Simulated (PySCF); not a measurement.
# C₃H₁₂Si₂: NMR shifts, electronic excitations and K edges in gas and solvents

Aim: compute the NMR shifts, electronic excitations and K edges of C₃H₁₂Si₂ (`CCC[SiH2][SiH3]`), and see what a dielectric continuum does where one was used.

The runs use PySCF 2.14.0, with density-fitted response routines of our own; the level of theory stands in each step. All values are computed, except where a source is named. Atoms are numbered from 0 throughout.

## 1. The molecule as given

17 atoms, charge 0, multiplicity 1; geometry from: GFN2-xTB. The atoms were then displaced at random by about 0.01 Å, so the start is not that level's minimum.

Bonds of the start (Å): C0–C1 1.55, C1–C2 1.53, C2–Si3 1.86, Si3–Si4 2.33, C0–H5 1.10, C0–H6 1.10, C0–H7 1.06, C1–H8 1.10, C1–H9 1.10, C2–H10 1.10, C2–H11 1.08, Si3–H12 1.49, Si3–H13 1.48, Si4–H14 1.47, Si4–H15 1.46, Si4–H16 1.46.

## 2. Geometry optimisation at PBE0-D3(BJ)/def2-SVP

The job: settings as JSON, then the geometry in Å.

```
{"job": {"xc": "PBE0", "basis": "def2-SVP", "d3": "d3bj", "grid": 1, "shake": 0.01, "kind": "geom"}, "charge": 0, "multiplicity": 1}
C      2.585460     0.452980    -0.162830
C      1.120530     0.327580     0.314750
C      0.409390    -0.873300    -0.318890
Si    -1.323280    -1.102410     0.312510
Si    -2.650180     0.760070    -0.109320
H      2.588520     0.613400    -1.249700
H      3.052200     1.338200     0.295280
H      3.158330    -0.403730     0.078850
H      0.568020     1.247050     0.092150
H      1.120480     0.225620     1.414960
H      1.008140    -1.770580    -0.093730
H      0.433980    -0.750950    -1.389500
H     -1.899460    -2.311840    -0.339630
H     -1.291080    -1.421230     1.757850
H     -2.552970     1.763760     0.962860
H     -2.276230     1.468000    -1.333630
H     -4.068340     0.449200    -0.221780
```

Launch:

```bash
$ OMP_NUM_THREADS=1 python probes_run.py task.json out
```

The driver reads the jobs from task.json and runs them one after another.

The program printed:

```text
step   0  E = -699.86264253  max force = 0.032643
step   1  E = -699.86839447  max force = 0.008454
step   2  E = -699.86858055  max force = 0.001493
step   3  E = -699.86861467  max force = 0.000609
step   4  E = -699.86864212  max force = 0.001385
step   5  E = -699.86869617  max force = 0.001723
step   6  E = -699.86876537  max force = 0.001277
step   7  E = -699.86883156  max force = 0.000695
step   8  E = -699.86886570  max force = 0.000581
step   9  E = -699.86888504  max force = 0.000546
step  10  E = -699.86889155  max force = 0.000286
optimisation converged
```

Run time: 3.4 min. Hardware: 1 thread of Intel Xeon at 2.50GHz, shared host; peak memory 0.55 GiB.

The steps of the relaxation:

```tsv
step	energy from step 0 (eV)	largest force component (eV/Å)
0	0.0000	1.6786
1	-0.1565	0.4347
2	-0.1616	0.0768
3	-0.1625	0.0313
4	-0.1633	0.0712
5	-0.1647	0.0886
6	-0.1666	0.0657
7	-0.1684	0.0357
8	-0.1693	0.0299
9	-0.1699	0.0281
10	-0.1700	0.0147
```

Distances of close pairs at the start and the end, largest changes first:

```tsv
bond	before (Å)	after (Å)	change (Å)
C0–H7	1.059	1.102	+0.044
Si4–H16	1.456	1.496	+0.040
Si4–H15	1.463	1.498	+0.035
C2–Si3	1.858	1.892	+0.034
C2–H11	1.078	1.105	+0.027
Si4–H14	1.472	1.497	+0.025
C0–C1	1.546	1.521	-0.025
Si3–Si4	2.325	2.348	+0.022
```

The final coordinates are the input of the step that follows.

```tsv
at the end point	value
point group (found at 0.08 Å tolerance)	C1
rotational constants (GHz, main isotopes)	4.881, 1.312, 1.107
dipole moment (D)	1.05
```

## 3. NMR shieldings: PBE0/pcSseg-1 in cyclohexane

The job: settings as JSON, then the geometry in Å.

```
{"job": {"kind": "nmr", "xc": "PBE0", "basis": "pcSseg-1", "solvent": "cyclohexane", "pop": true}, "charge": 0, "multiplicity": 1}
C      2.506020     0.703928     0.050318
C      1.069853     0.476644     0.497335
C      0.401096    -0.707319    -0.198851
Si    -1.379469    -1.037072     0.349422
Si    -2.711379     0.867890     0.018380
H      2.559409     0.895264    -1.033513
H      2.960019     1.564304     0.565582
H      3.131798    -0.178897     0.259229
H      0.481300     1.393667     0.315349
H      1.044422     0.324654     1.590855
H      0.984494    -1.630227    -0.029774
H      0.394075    -0.552987    -1.292882
H     -1.961837    -2.176969    -0.428598
H     -1.416785    -1.405177     1.802232
H     -2.287686     1.983568     0.922020
H     -2.576927     1.341984    -1.396325
H     -4.154495     0.574597     0.282422
```

Level: GIAO PBE0/pcSseg-1 NMR shielding, non-relativistic, IEF-PCM cyclohexane.

The program printed:

```text
coarse grid: 13952 points
cycle   1  E = -700.0241891962  dE = -8.899e-02  |g| = 3.522e-01  |ddm| = 3.400e+00
cycle   2  E = -700.0120098904  dE =  1.218e-02  |g| = 4.137e-01  |ddm| = 6.697e-01
cycle   3  E = -700.0578041264  dE = -4.579e-02  |g| = 2.918e-02  |ddm| = 3.909e-01
cycle   4  E = -700.0579772994  dE = -1.732e-04  |g| = 1.368e-02  |ddm| = 3.752e-02
cycle   5  E = -700.0580209288  dE = -4.363e-05  |g| = 3.583e-03  |ddm| = 1.316e-02
cycle   6  E = -700.0580239121  dE = -2.983e-06  |g| = 3.663e-04  |ddm| = 3.002e-03
final grid: 121944 points
cycle   7  E = -700.0869843015  dE = -2.055e-05  |g| = 6.666e-03  |ddm| = 1.949e-02
cycle   8  E = -700.0869783231  dE =  5.978e-06  |g| = 8.151e-03  |ddm| = 1.269e-02
cycle   9  E = -700.0869958433  dE = -1.752e-05  |g| = 3.894e-04  |ddm| = 7.075e-03
cycle  10  E = -700.0869958714  dE = -2.811e-08  |g| = 1.417e-04  |ddm| = 4.683e-04
cycle  11  E = -700.0869958763  dE = -4.814e-09  |g| = 3.011e-05  |ddm| = 1.164e-04
cycle  12  E = -700.0869958765  dE = -2.026e-10  |g| = 6.658e-06  |ddm| = 3.789e-05
converged SCF energy = -700.0869958765

GIAO shielding tensors (ppm)
atom      isotropic    diamagn.    paramagn.     s11        s22        s33       span
  0 C      164.318     245.071     -80.753    149.959    156.834    186.159     36.200
  1 C      161.282     248.712     -87.430    153.287    158.983    171.576     18.290
  2 C      172.035     253.589     -81.554    162.095    164.563    189.447     27.352
  3 Si     418.695     880.678    -461.983    388.329    396.350    471.406     83.077
  4 Si     460.934     880.121    -419.187    451.112    463.273    468.416     17.304
  5 H       30.324      29.231       1.093     26.356     28.593     36.024      9.668
  6 H       29.960      27.715       2.245     25.221     27.228     37.430     12.208
  7 H       30.292      28.627       1.666     26.320     28.302     36.255      9.934
  8 H       30.073      33.240      -3.167     23.793     31.241     35.184     11.391
  9 H       30.035      32.051      -2.017     24.653     30.426     35.024     10.371
 10 H       30.362      31.992      -1.629     25.284     29.509     36.294     11.011
 11 H       30.715      33.101      -2.386     26.442     29.694     36.009      9.568
 12 H       27.290      29.005      -1.715     23.671     25.321     32.878      9.207
 13 H       27.413      29.350      -1.937     24.027     25.720     32.491      8.464
 14 H       27.692      29.357      -1.665     24.179     26.589     32.309      8.130
 15 H       27.845      29.265      -1.420     24.648     26.072     32.816      8.167
 16 H       27.842      28.221      -0.379     24.641     25.197     33.690      9.049
```

Wall time 46 s (1 thread of Intel Xeon at 2.50GHz, shared host); peak memory 0.91 GiB.

The references, computed at this level on geometries of the same kind, shield at (ppm): 1H TMS 31.26, 13C TMS 184.8, 29Si TMS 351.9. Their shielding less the atom's gives the shift. The references are single molecules in the same continuum. Atoms listed in one row are averaged.

```tsv
atoms	environment	σ (ppm)	δ (ppm)
C1	sp3 CH2	161.3	23.5
C0	methyl carbon	164.3	20.5
C2	sp3 CH2 bonded to Si	172.0	12.8
H12, H13	hydrogen on a silicon bonded to C, Si	27.35	3.91
H14, H15, H16	hydrogen on a silicon bonded to Si	27.79	3.46
H8, H9	hydrogen on an sp3 CH2	30.05	1.20
H5, H6, H7	hydrogen on a methyl carbon	30.19	1.06
H10, H11	hydrogen on an sp3 CH2 bonded to Si	30.54	0.72
Si3	silicon bonded to C, Si, 2 H	418.7	-66.8
Si4	silicon bonded to Si, 3 H	460.9	-109.0
```

Charges from the same density, by scheme (e):

```tsv
atoms	Mulliken	IAO	Hirshfeld	ESP fit
C0	-0.27	-0.41	-0.11	-0.46
C1	-0.30	-0.23	-0.06	0.31
C2	-0.53	-0.52	-0.15	-0.27
Si3	0.32	0.46	0.25	0.22
Si4	0.17	0.25	0.20	0.17
```

Mayer bond orders: C0–C1 1.06, C1–C2 1.02, C2–Si3 0.92, Si3–Si4 0.92.

## 4. NMR shieldings: PBE0/pcSseg-1 in dichloromethane

The job, as its differences from that of step 3:

```diff
@@ -1,2 +1,2 @@
-{"job": {"kind": "nmr", "xc": "PBE0", "basis": "pcSseg-1", "solvent": "cyclohexane", "pop": true}, "charge": 0, "multiplicity": 1}
+{"job": {"kind": "nmr", "xc": "PBE0", "basis": "pcSseg-1", "solvent": "dichloromethane", "pop": false}, "charge": 0, "multiplicity": 1}
 C      2.506020     0.703928     0.050318
```

With the program's defaults for keys left out, this is: GIAO PBE0/pcSseg-1 NMR shielding, non-relativistic, IEF-PCM dichloromethane.

The program printed:

```text
coarse grid: 13952 points
cycle   1  E = -700.0250551141  dE = -8.963e-02  |g| = 3.501e-01  |ddm| = 3.399e+00
cycle   2  E = -700.0143647363  dE =  1.069e-02  |g| = 4.058e-01  |ddm| = 6.613e-01
cycle   3  E = -700.0583880820  dE = -4.402e-02  |g| = 2.724e-02  |ddm| = 3.755e-01
cycle   4  E = -700.0585323605  dE = -1.443e-04  |g| = 1.326e-02  |ddm| = 3.333e-02
cycle   5  E = -700.0585731012  dE = -4.074e-05  |g| = 3.355e-03  |ddm| = 1.229e-02
cycle   6  E = -700.0585757106  dE = -2.609e-06  |g| = 3.214e-04  |ddm| = 2.878e-03
final grid: 121944 points
cycle   7  E = -700.0875322712  dE = -2.073e-05  |g| = 6.624e-03  |ddm| = 1.948e-02
cycle   8  E = -700.0875268711  dE =  5.400e-06  |g| = 7.992e-03  |ddm| = 1.248e-02
cycle   9  E = -700.0875436975  dE = -1.683e-05  |g| = 3.671e-04  |ddm| = 6.793e-03
cycle  10  E = -700.0875437207  dE = -2.321e-08  |g| = 1.372e-04  |ddm| = 4.199e-04
cycle  11  E = -700.0875437252  dE = -4.491e-09  |g| = 2.976e-05  |ddm| = 1.129e-04
cycle  12  E = -700.0875437254  dE = -1.987e-10  |g| = 6.334e-06  |ddm| = 3.781e-05
converged SCF energy = -700.0875437254

GIAO shielding tensors (ppm)
atom      isotropic    diamagn.    paramagn.     s11        s22        s33       span
  0 C      164.709     245.242     -80.533    150.300    157.215    186.612     36.312
  1 C      161.494     248.717     -87.223    153.443    159.185    171.854     18.411
  2 C      172.288     253.615     -81.327    162.176    164.927    189.760     27.584
  3 Si     418.256     880.657    -462.401    387.744    395.797    471.226     83.482
  4 Si     460.574     880.130    -419.556    450.599    462.869    468.256     17.657
  5 H       30.313      29.246       1.066     26.327     28.583     36.028      9.700
  6 H       29.961      27.725       2.237     25.210     27.229     37.445     12.235
  7 H       30.281      28.632       1.649     26.292     28.291     36.260      9.968
  8 H       30.047      33.220      -3.173     23.749     31.212     35.181     11.432
  9 H       30.016      32.033      -2.017     24.619     30.409     35.019     10.400
 10 H       30.307      31.912      -1.606     25.200     29.445     36.275     11.075
 11 H       30.645      33.023      -2.378     26.342     29.615     35.977      9.634
 12 H       27.322      29.050      -1.727     23.719     25.354     32.894      9.175
 13 H       27.450      29.405      -1.955     24.081     25.762     32.507      8.426
 14 H       27.707      29.402      -1.695     24.204     26.613     32.305      8.101
 15 H       27.856      29.304      -1.448     24.666     26.093     32.811      8.145
 16 H       27.875      28.267      -0.392     24.688     25.237     33.699      9.011
```

Wall time 42 s (1 thread of Intel Xeon at 2.50GHz, shared host); peak memory 0.92 GiB.

In short: δ C1 23.8, C0 20.6, C2 13.0, Si3 -66.4, H12 3.86, H14 3.43 ppm (means over like atoms).

## 5. Ultraviolet spectrum: CAM-B3LYP/def2-SVPD

The job, as its differences from that of step 4:

```diff
@@ -1,2 +1,2 @@
-{"job": {"kind": "nmr", "xc": "PBE0", "basis": "pcSseg-1", "solvent": "dichloromethane", "pop": false}, "charge": 0, "multiplicity": 1}
+{"job": {"kind": "uv", "xc": "CAM-B3LYP", "basis": "def2-SVPD", "dynamic": true, "nstates": 6, "ntriplets": 0}, "charge": 0, "multiplicity": 1}
 C      2.506020     0.703928     0.050318
```

Level: TDDFT CAM-B3LYP/def2-SVPD, vertical, gas phase, core orbitals frozen in the response.

The program printed:

```text
coarse grid: 13952 points
cycle   1  E = -700.0659440467  dE = -4.974e-02  |g| = 2.764e-01  |ddm| = 4.737e+00
cycle   2  E = -700.0762659745  dE = -1.032e-02  |g| = 2.221e-01  |ddm| = 6.849e-01
cycle   3  E = -700.0894473375  dE = -1.318e-02  |g| = 3.297e-02  |ddm| = 3.068e-01
cycle   4  E = -700.0897719317  dE = -3.246e-04  |g| = 9.846e-03  |ddm| = 7.469e-02
cycle   5  E = -700.0897989103  dE = -2.698e-05  |g| = 2.283e-03  |ddm| = 1.952e-02
cycle   6  E = -700.0898003329  dE = -1.423e-06  |g| = 4.121e-04  |ddm| = 4.586e-03
final grid: 121944 points
cycle   7  E = -700.1889297288  dE = -2.195e-05  |g| = 2.683e-03  |ddm| = 5.152e-02
cycle   8  E = -700.1889300586  dE = -3.298e-07  |g| = 2.494e-03  |ddm| = 8.246e-03
cycle   9  E = -700.1889316913  dE = -1.633e-06  |g| = 1.434e-04  |ddm| = 3.056e-03
cycle  10  E = -700.1889316967  dE = -5.462e-09  |g| = 8.219e-05  |ddm| = 4.935e-04
cycle  11  E = -700.1889316986  dE = -1.829e-09  |g| = 1.359e-05  |ddm| = 1.463e-04
cycle  12  E = -700.1889316986  dE = -6.366e-11  |g| = 3.789e-06  |ddm| = 3.368e-05
converged SCF energy = -700.1889316986

Static polarisability (au): isotropic 97.446, principal 84.398 96.089 111.851

Singlet excitations
state   eV       nm        f      main configurations
  1   7.1622    173.1   0.04157   H->L 0.73, H->L+4 0.13
  2   7.4063    167.4   0.02276   H->L+3 0.82, H->L+1 0.09
  3   7.5970    163.2   0.03074   H->L+1 0.52, H->L+2 0.25, H->L+3 0.09
  4   7.8679    157.6   0.16902   H->L+2 0.30, H->L+1 0.28, H-1->L 0.19
  5   7.9694    155.6   0.24805   H-1->L 0.63, H->L+2 0.19
  6   8.0897    153.3   0.06675   H->L+5 0.58, H->L+6 0.21
```

Wall time 97 s (1 thread of Intel Xeon at 2.50GHz, shared host); peak memory 1 GiB.

The orbitals next to the gap, with their largest atomic shares:

```tsv
orbital	eV	atoms
HOMO−3	-10.81	C1 26 %, C0 14 %, H8 11 %
HOMO−2	-10.58	Si3 25 %, H13 16 %, H12 14 %
HOMO−1	-9.99	C2 26 %, Si3 24 %, C0 10 %
HOMO	-9.23	Si4 32 %, Si3 30 %, C2 12 %
LUMO	1.05	Si3 22 %, Si4 12 %, C2 10 %
LUMO+1	1.23	Si4 43 %, H14 11 %, Si3 11 %
LUMO+2	1.52	Si3 25 %, Si4 22 %, H12 8 %
```

With each of the 6 states as a Gaussian band of 0.4 eV half-width at 1/e, the curve within the window shown has maxima at 157 nm (ε 20,000) L/(mol cm). Beyond the last state computed it falls off for lack of states. The curve at chosen wavelengths:

nm, ε (L/mol/cm) and a bar:
```
      148       6144 #########
      150      10186 ###############
      151      12382 ###################
      153      16436 #########################
      155      19108 #############################
      156      19681 ##############################
      158      19218 #############################
      159      18286 ############################
      161      15518 ########################
      163      12297 ###################
      164      10753 ################
      166       8082 ############
      168       6083 #########
      169       5318 ########
      171       4150 ######
      173       3306 #####
      174       2958 ####
      176       2347 ###
      178       1813 ##
      179       1572 ##
      181       1143 #
      182        958 #
      184        649 #
      186        418 
      187        330 
      189        198
```

Leading natural transition orbitals of singlet state 5: the hole lies on C2 28 %; Si3 18 %; H12, H13 about 10 % each; the particle on H10, H11, H13 about 12 % each; Si3 10 %; H12 9 %.

Leading natural transition orbitals of singlet state 1: the hole lies on Si3, Si4 about 28 % each; H12, H13, H14 about 7 % each; the particle on Si3, Si4 about 12 % each; H13 13 %; H12, H15, H16 about 9 % each.

Ground-state properties from the same run:

```tsv
property	computed
dipole moment (D)	0.96
polarisability (Å³)	14.44
HOMO–LUMO gap (eV)	10.29
−ε(HOMO) (eV)	9.23
C6 with itself (au)	3391
```

Orbitals, density, ELF and potential are computed afterwards from the orbital file.

Frontier orbitals at CAM-B3LYP/def2-SVPD, with the share of their density that lies nearest to each atom:

```tsv
orbital	energy (eV)	lies on
HOMO	-9.23	Si3, Si4 about 27 % each; C2 8 %; H14, H15, H16 about 6 % each
LUMO	1.05	H10, H11, H13 about 11 % each; H12, H15 about 8 % each; Si3 8 %
```

ELF in a plane through or near 8 of the atoms.

Ten even steps from ' ' (0.00) to '@' (1.00):
```
                                                        
                                                        
                                                        
                                    ..                  
                                ::==++::..              
            --++--      ##**    --####++::              
          ::%%@@%%..  ==@@@@::  --####--::==****::      
          ::%%@@%%==..**@@@@==  ::--..--..@@@@@@%%      
            --**::==%%**@@%%    ==--==%%..@@@@@@@@::    
          ..--**++++@@--**==  ..##%%--..--@@@@@@@@::    
        ..**@@@@@@++++**@@####**++%%@@##==##@@@@++      
        ..%%@@@@@@....++--..@@++--..****::..::--        
          ==@@@@++  --%%%%**@@::**::----                
            ::--    %%@@@@%%**--..++@@##..              
                  ..@@@@@@**..::%%@@@@@@++              
                    **@@%%::  ..##@@@@@@++              
                                --##%%++..              
                                  ....                  
                                                        
                                                        
```
The map spans 13.3 Å across and 9.6 Å up, centred on the molecule. Atoms in the plane (x, y in Å): C0 (-2.6, 0.4), C2 (-0.4, -0.9), Si3 (1.4, -1.1), Si4 (2.6, 0.9), H7 (-3.2, -0.5), H8 (-0.6, 1.2), H10 (-1.0, -1.8), H16 (4.1, 0.6).

On the surface of density 0.002 e/bohr³ the electrostatic potential runs from -0.08 to 0.80 V.

[end of part 1 of 2]
